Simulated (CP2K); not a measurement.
# IPEA1-xTB run of C2H4SSi (SMILES S[SiH]1C=C1), part 2 of 2

CP2K 2026.2. Earlier steps stand in the parts before.

### Step 3. The distorted shape, same level

File qs.inp:

```
&global
    project_name qs
    run_type ENERGY_FORCE
    print_level MEDIUM
&end global
&force_eval
    method Quickstep
    &dft
        &qs
            method XTB
            eps_default 1.0E-10
            &xtb
                gfn_type TBLITE
                &tblite
                    method IPEA1
                &end tblite
                check_atomic_charges F
            &end xtb
        &end qs
        &poisson
            periodic NONE
            poisson_solver ANALYTIC
        &end poisson
        &scf
            scf_guess ATOMIC
            eps_scf 1.0E-06
            max_scf 150
            added_mos 8
            &diagonalization
                algorithm STANDARD
            &end diagonalization
            &mixing
                method DIRECT_P_MIXING
                alpha 0.4
            &end mixing
        &end scf
        &print
            &moments
                periodic F
                reference COM
                max_moment 1
            &end moments
            &mo ON
                energies T
                occupation_numbers T
                ndigits 6
                &each
                    qs_scf 0
                &end each
                add_last NUMERIC
            &end mo
            &hirshfeld OFF
            &end hirshfeld
        &end print
    &end dft
    &subsys
        &cell
            abc 15.6 15.9 15.3
            periodic NONE
        &end cell
        &coord
            S      6.002594     9.442602     6.707922
            Si     7.040454     8.704058     8.281616
            C      8.708326     7.455103     8.013533
            C      7.713988     6.777630     8.559378
            H      6.823462     9.922574     5.980946
            H      7.285266     9.753214     9.319054
            H      9.597406     7.394950     7.486968
            H      7.416838     5.977426     9.010399
        &end coord
    &end subsys
    &print
        &forces ON
        &end forces
    &end print
&end force_eval
```

Started as:

```console
OMP_NUM_THREADS=1 cp2k.psmp qs.inp > qs.out
```

Output:

```text
CP2K| version string:                                       CP2K version 2026.2
 CP2K| Input file name                                                    qs.inp

 GLOBAL| Basis set file name                                           BASIS_SET
 GLOBAL| Potential file name                                           POTENTIAL
 GLOBAL| Coordinate file name                                      __STD_INPUT__
 GLOBAL| Method name                                                        CP2K
 GLOBAL| Project name                                                         qs
 GLOBAL| Run type                                                   ENERGY_FORCE
 GLOBAL| FFT library                                                       FFTW3
 GLOBAL| Diagonalization library                                       ScaLAPACK
 GLOBAL| Global print level                                               MEDIUM
 GLOBAL| Total number of message passing processes                             1
 GLOBAL| Number of threads for this process                                    1
 GLOBAL| CPU model name                          AMD EPYC 9R45 96-Core Processor

 CELL| Volume [angstrom^3]:                                          3795.012000
 CELL| Vector a [angstrom]:      15.600     0.000     0.000   |a| =    15.600000
 CELL| Vector b [angstrom]:       0.000    15.900     0.000   |b| =    15.900000
 CELL| Vector c [angstrom]:       0.000     0.000    15.300   |c| =    15.300000
 CELL| Angle (b,c), alpha [degree]:                                    90.000000
 CELL| Angle (a,c), beta  [degree]:                                    90.000000
 CELL| Angle (a,b), gamma [degree]:                                    90.000000
 CELL| Numerically orthorhombic:                                             YES
 CELL| Periodicity                                                          NONE

 GENERATE|  Preliminary Number of Bonds generated:                             0
 GENERATE|  Achieved consistency in connectivity generation.

                  #####   #####        #     #   #     #       #
                 #     # #     #      #    ##### #     #   # #####  ####
                 #     # #           #       #   ###   #       #   #    #
                 #     #  #####     #        #   #  #  #   #   #   ######
                 #   # #       #   #         #   #   # #   #   #   #
                 #    #  #     #  #          #   #  #  # # #   #    #   #
                  #### #  #####  #           #   ###   ##  #   #     ###

                                   IPEA1-xTB
                                 Version 0.0

 xTB| Parameter file                                             xTB1_parameters
 xTB| Basis expansion STO-NG                                                   6
 xTB| Basis expansion STO-NG for Hydrogen                                      4
 xTB| Repulsive pair potential accuracy                               0.1000E-09
 xTB| Repulsive enhancement factor                                      0.000000
 xTB| Halogen interaction potential                                            T
 xTB| Halogen interaction potential cutoff radius                         20.000
 xTB| Nonbonded interactions                                                   F
 xTB| vdW potential type:                                              DFTD3(BJ)
 xTB| D3 Dispersion: Parameter                                         dftd3.dat
 xTB| Huckel constants ks kp kd                        1.850     2.250     2.000
 xTB| Huckel constants ksp k2sh                                  2.080     2.850
 xTB| Mataga-Nishimoto exponent                                            2.000
 xTB| Repulsion potential exponent                                         1.500
 xTB| Coordination number scaling kcn(s) kcn(p) kc     0.006    -0.003    -0.005
 xTB| Electronegativity scaling                                           -0.007
 xTB| Halogen potential scaling kxr kx2                          1.300     0.440
 xTB| SCC mixer:                                                       AUTO
 xTB| tblite accuracy:                                                 1.000E+00
 xTB| tblite SCC mixer damping:                                            0.400
 xTB| tblite SCC mixer iterations:                                           250
 xTB| tblite SCC mixer memory:                                               250
 xTB| tblite SCC mixer solver:                                         GVD
 xTB| tblite SCC mixer omega0:                                         1.000E-02
 xTB| tblite SCC mixer min weight:                                     1.000E+00
 xTB| tblite SCC mixer max weight:                                     1.000E+05
 xTB| tblite SCC mixer weight factor:                                  1.000E-02

 ATOMIC KIND INFORMATION

  1. Atomic kind: S                                     Number of atoms:       1

     Orbital Basis Set                                                 S _STO-6G

       Number of orbital shell sets:                                           3
       Number of orbital shells:                                               3
       Number of primitive Cartesian functions:                               16
       Number of Cartesian basis functions:                                   10
       Number of spherical basis functions:                                    9
       Norm type:                                                              3

     AE Potential information for                                         Sulfur
       Gaussian exponent of the core charge distribution:               1.922338
       Electronic configuration (s p d ...):                       2   4   0   0

[... 96 lines left out ...]
 PW_GRID|   Bounds   1             -7       7                Points:          15
 PW_GRID|   Bounds   2             -7       7                Points:          15
 PW_GRID|   Bounds   3             -7       7                Points:          15
 PW_GRID| Volume element (a.u.^3)   7.588         Volume (a.u.^3)     25610.0107
 PW_GRID| Grid span                                                    FULLSPACE

 POISSON| Solver                                                        ANALYTIC
 POISSON| Periodicity                                                       NONE

 Extrapolation method: initial_guess

 Number of electrons:                                                         22
 Number of occupied orbitals:                                                 11
 Number of molecular orbitals:                                                36

 Number of orbital functions:                                                 36
 Number of independent orbital functions:                                     36

 SCF WAVEFUNCTION OPTIMIZATION

  Step     Update method      Time    Convergence         Total energy    Change
  ------------------------------------------------------------------------------
     1 TBLite/Diag 0.40E+00    0.0     0.47227415       -12.2391994906 -1.22E+01
     2 TBLite/Diag 0.40E+00    0.0     0.63065801       -12.3021513509 -6.30E-02
     3 TBLite/Diag 0.40E+00    0.0     0.28961746       -12.5545691033 -2.52E-01
     4 TBLite/Diag 0.40E+00    0.0     0.07588709       -12.5684319668 -1.39E-02
     5 TBLite/Diag 0.40E+00    0.0     0.02001023       -12.5700183327 -1.59E-03
     6 TBLite/Diag 0.40E+00    0.0     0.00439982       -12.5700567672 -3.84E-05
     7 TBLite/Diag 0.40E+00    0.0     0.00273448       -12.5700595326 -2.77E-06
     8 TBLite/Diag 0.40E+00    0.0     0.00162931       -12.5700652347 -5.70E-06
     9 TBLite/Diag 0.40E+00    0.0     0.00009608       -12.5700653672 -1.32E-07
    10 TBLite/Diag 0.40E+00    0.0     0.00018634       -12.5700654910 -1.24E-07
    11 TBLite/Diag 0.40E+00    0.0     0.00000524       -12.5700654911 -1.04E-10
    12 TBLite/Diag 0.40E+00    0.0     0.00000054       -12.5700654911 -1.33E-12

  *** SCF run converged in    12 steps ***

  Core Hamiltonian energy:                                    -12.82356445348151
  Repulsive potential energy:                                   0.24998119889140
  Electrostatic energy:                                         0.00637600196920
  Self-consistent dispersion energy:                            0.00000000000000
  Non-self consistent dispersion energy:                       -0.00285823843762
  Correction for halogen bonding:                               0.00000000000000
  Electronic entropic energy:                                  -0.00000000000000
  Fermi energy:                                                -0.29140905896332

  Total energy:                                               -12.57006549105855
  Total energy (extrapolated to T->0):                        -12.57006549105855

 MULLIKEN POPULATION ANALYSIS

  # Atom   Element   Kind        Atomic population                    Net charge
       1     S          1                 6.173235                     -0.173235
       2     Si         2                 3.924600                      0.075400
       3     C          3                 4.084136                     -0.084136
[... 4 lines of this table left out ...]
       8     H          4                 0.946724                      0.053276
 # Total charge                          22.000000                     -0.000000

 TB_DIPOLE| Dipole type                                             non-periodic
 TB_DIPOLE| Ref. Point [Bohr]      13.25798741      16.10036646      14.54268054
 TB_DIPOLE| Moment [a.u.]           0.21498025       0.10130381      -0.24633666
 TB_DIPOLE| Moment [Debye]          0.54642525       0.25748857      -0.62612526
 TB_DIPOLE| Derivative [a.u.]       0.00000000       0.00000000       0.00000000

 MO| EIGENVALUES AND OCCUPATION NUMBERS
 MO|
 MO|  Index      Eigenvalue [a.u.]        Eigenvalue [eV]             Occupation
 MO|      1              -0.923419             -25.127500               2.000000
 MO|      2              -0.796210             -21.665977               2.000000
 MO|      3              -0.662142             -18.017798               2.000000
[... 32 lines of this table left out ...]
 MO|     36              42.345623            1152.283001               0.000000
 MO| Sum:                                                              22.000000
 MO| E(Fermi):           -0.291409 a.u.         -7.929644 eV
 MO| Band gap:            0.088696 a.u.          2.413554 eV

 ENERGY| Total FORCE_EVAL ( QS ) energy [hartree]            -12.570065491058546

 FORCES| Atomic forces [hartree/bohr]
 FORCES|   Atom     x               y               z               |f|
 FORCES|      1 -8.65280000E-02 -3.95913434E-02  5.05961709E-02   1.07770783E-01
 FORCES|      2  8.58225006E-02 -5.94485988E-02  3.00279485E-02   1.08633858E-01
 FORCES|      3 -6.84266410E-02  7.43113473E-02 -3.54237888E-03   1.01078831E-01
[... 5 lines of this table left out ...]
 FORCES| Sum     3.15719673E-16  9.71445147E-17 -4.85722573E-17
 FORCES| Total atomic force                                       3.33879069E-16

 MEMORY| Estimated peak process memory [MiB]                                 193

 -------------------------------------------------------------------------------
 ----                             MULTIGRID INFO                            ----
 -------------------------------------------------------------------------------
 total grid count     :          4160              cutoff [a.u.]            1.00

 -------------------------------------------------------------------------------
 -                                                                             -
 -                                T I M I N G                                  -
 -                                                                             -
 -------------------------------------------------------------------------------
 SUBROUTINE                       CALLS  ASD         SELF TIME        TOTAL TIME
                                MAXIMUM       AVERAGE  MAXIMUM  AVERAGE  MAXIMUM
 CP2K                                 1  1.0    0.003    0.003    0.029    0.029
 qs_forces                            1  2.0    0.000    0.000    0.020    0.020
 qs_energies                          1  3.0    0.000    0.000    0.017    0.017
 scf_env_do_scf                       1  4.0    0.000    0.000    0.013    0.013
 scf_env_do_scf_inner_loop           12  5.0    0.001    0.001    0.013    0.013
 qs_scf_new_mos                      12  6.0    0.000    0.000    0.012    0.012
 cp_dbcsr_plus_fm_fm_t               14  7.9    0.000    0.000    0.007    0.007
 calculate_dm_sparse                 13  7.0    0.000    0.000    0.006    0.006
 qs_init_subsys                       1  2.0    0.001    0.001    0.006    0.006
 dbcsr_multiply_generic              14  8.9    0.000    0.000    0.005    0.005
 make_m2s                            28  9.9    0.000    0.000    0.003    0.003
 eigensolver                         13  7.0    0.000    0.000    0.003    0.003
 qs_env_setup                         1  3.0    0.000    0.000    0.003    0.003
 copy_dbcsr_to_fm                    25  7.4    0.000    0.000    0.003    0.003
 qs_env_rebuild_pw_env                3  3.7    0.000    0.000    0.002    0.002
 -------------------------------------------------------------------------------

 -------------------------------------------------------------------------------
```

Run time: 0.82 s. Hardware: 1 thread of AMD EPYC 9R45 (Zen 5), shared host; peak memory 0.19 GiB.

### Step 4. Summary of results

This closing draws on all 2 parts.

At IPEA1-xTB:

| quantity | value |
| --- | --- |
| first shape: total energy | -12.64492 Eh |
| first shape: dipole moment (from atomic charges alone) | 1.03 D |
| first shape: HOMO energy | -10.66 eV |
| first shape: LUMO energy | -6.28 eV |
| first shape: HOMO–LUMO gap | 4.38 eV |
| first shape: largest force on an atom | 2.201 eV/Å |
| distorted shape: total energy | -12.57007 Eh |
| distorted shape: dipole moment (from atomic charges alone) | 0.87 D |
| distorted shape: HOMO energy | -9.45 eV |
| distorted shape: LUMO energy | -7.03 eV |
| distorted shape: HOMO–LUMO gap | 2.41 eV |
| distorted shape: largest force on an atom | 8.234 eV/Å |
| energy change with the atoms displaced | 2.037 eV |

What this shows: With the atoms displaced the energy rises by 2.04 eV (47 kcal/mol). The first shape isn't relaxed at this level, so the change isn't measured from a minimum. The largest force (first shape) is 2.20 eV/Å: the shape isn't a stationary point for this species at this level. The dipole (first shape) comes from point charges on the atoms alone, without atomic dipoles, so it is partial. The dipole (distorted shape) comes from point charges on the atoms alone, without atomic dipoles, so it is partial.
